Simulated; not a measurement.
This script for vertical energies of changing the electron count of C2H4OSe, SMILES CC(O)=[Se] with the Python package of the program (0.2.0) holds a mistake.

`ip_c2h4ose.py`
```python
"""Vertical ionisation energy of C2H4OSe."""

import dft as az

config = {
    "basis_set": "def2-TZVP",
    "xc": "cam_b3lyp",
}


def single_point(molecule, charge=0, unpaired=0):
    calc = (
        molecule.calculation()
        .basis(gaussian=config["basis_set"])
        .functional(config["xc"])
    )
    if charge:
        calc = calc.charge(charge)
    if unpaired:
        calc = calc.spin("collinear", total=unpaired)
    report = calc.report
    if report["published_state_doubts"]:
        print("  doubts:", report["published_state_doubts"])
    return report["free_energy_ev"]

GEOMETRY = """
C     0.08650    0.79670    0.08420
C    -0.07240   -0.57710   -0.37870
O    -0.06310   -1.61960    0.52340
Se   -0.19050   -0.82840   -2.34030
H     1.00740    0.98850    0.57640
H    -0.79780    1.09360    0.76200
H     0.01260    1.51490   -0.80540
H     0.10950   -1.42560    1.52260
"""


def main() -> None:
    molecule = az.Crystal.molecule()
    for line in GEOMETRY.strip().splitlines():
        symbol, *xyz = line.split()
        molecule = molecule.atom(symbol, [float(v) for v in xyz])

    # delta-SCF style differences, no relaxation
    parent = single_point(molecule, 0, 0)
    cation = single_point(molecule, 1, 1)
    print(f"E(N)   = {parent:.5f} eV")
    print(f"E(N-1) = {cation:.5f} eV  (1 unpaired)")
    print(f"vertical ionisation energy {cation - parent:.3f} eV")


if __name__ == "__main__":
    main()
```

```console
$ python ip_c2h4ose.py
Traceback (most recent call last):
  File "ip_c2h4ose.py", line 53, in <module>
    main()
    ~~~~^^
  File "ip_c2h4ose.py", line 45, in main
    parent = single_point(molecule, 0, 0)
  File "ip_c2h4ose.py", line 21, in single_point
    report = calc.report
             ^^^^^^^^^^^
AttributeError: 'Calculation' object has no attribute 'report'
$ echo $?
1
```

Find the fault and give the corrected script.

The fault: the calculation is never run. Mended:

The script, `ip_c2h4ose.py`:
```python
"""Vertical ionisation energy of C2H4OSe."""

import dft as az

config = {
    "basis_set": "def2-TZVP",
    "xc": "cam_b3lyp",
}


def single_point(molecule, charge=0, unpaired=0):
    calc = (
        molecule.calculation()
        .basis(gaussian=config["basis_set"])
        .functional(config["xc"])
    )
    if charge:
        calc = calc.charge(charge)
    if unpaired:
        calc = calc.spin("collinear", total=unpaired)
    report = calc.run(threads=1, backend="cpu").report
    if report["published_state_doubts"]:
        print("  doubts:", report["published_state_doubts"])
    return report["free_energy_ev"]

GEOMETRY = """
C     0.08650    0.79670    0.08420
C    -0.07240   -0.57710   -0.37870
O    -0.06310   -1.61960    0.52340
Se   -0.19050   -0.82840   -2.34030
H     1.00740    0.98850    0.57640
H    -0.79780    1.09360    0.76200
H     0.01260    1.51490   -0.80540
H     0.10950   -1.42560    1.52260
"""


def main() -> None:
    molecule = az.Crystal.molecule()
    for line in GEOMETRY.strip().splitlines():
        symbol, *xyz = line.split()
        molecule = molecule.atom(symbol, [float(v) for v in xyz])

    # delta-SCF style differences, no relaxation
    parent = single_point(molecule, 0, 0)
    cation = single_point(molecule, 1, 1)
    print(f"E(N)   = {parent:.5f} eV")
    print(f"E(N-1) = {cation:.5f} eV  (1 unpaired)")
    print(f"vertical ionisation energy {cation - parent:.3f} eV")


if __name__ == "__main__":
    main()
```

With that change:

```console
$ python ip_c2h4ose.py
E(N)   = -69537.54226 eV
E(N-1) = -69529.47178 eV  (1 unpaired)
vertical ionisation energy 8.070 eV
```

What to keep in mind:
- Total energies depend on the basis set; only differences at equal settings carry meaning.
- The geometry is a force-field or estimated start, not a minimum of this method, and the basis set is short of its limit. All parts are taken at fixed geometry, without zero-point energy. At an unrelaxed start these energies can be a whole eV from those at the minimum, and a small affinity can change sign.
- The whole script took 70 s on 1 thread of Arm Neoverse N1, with other jobs on the host, peak memory 0.81 GiB.
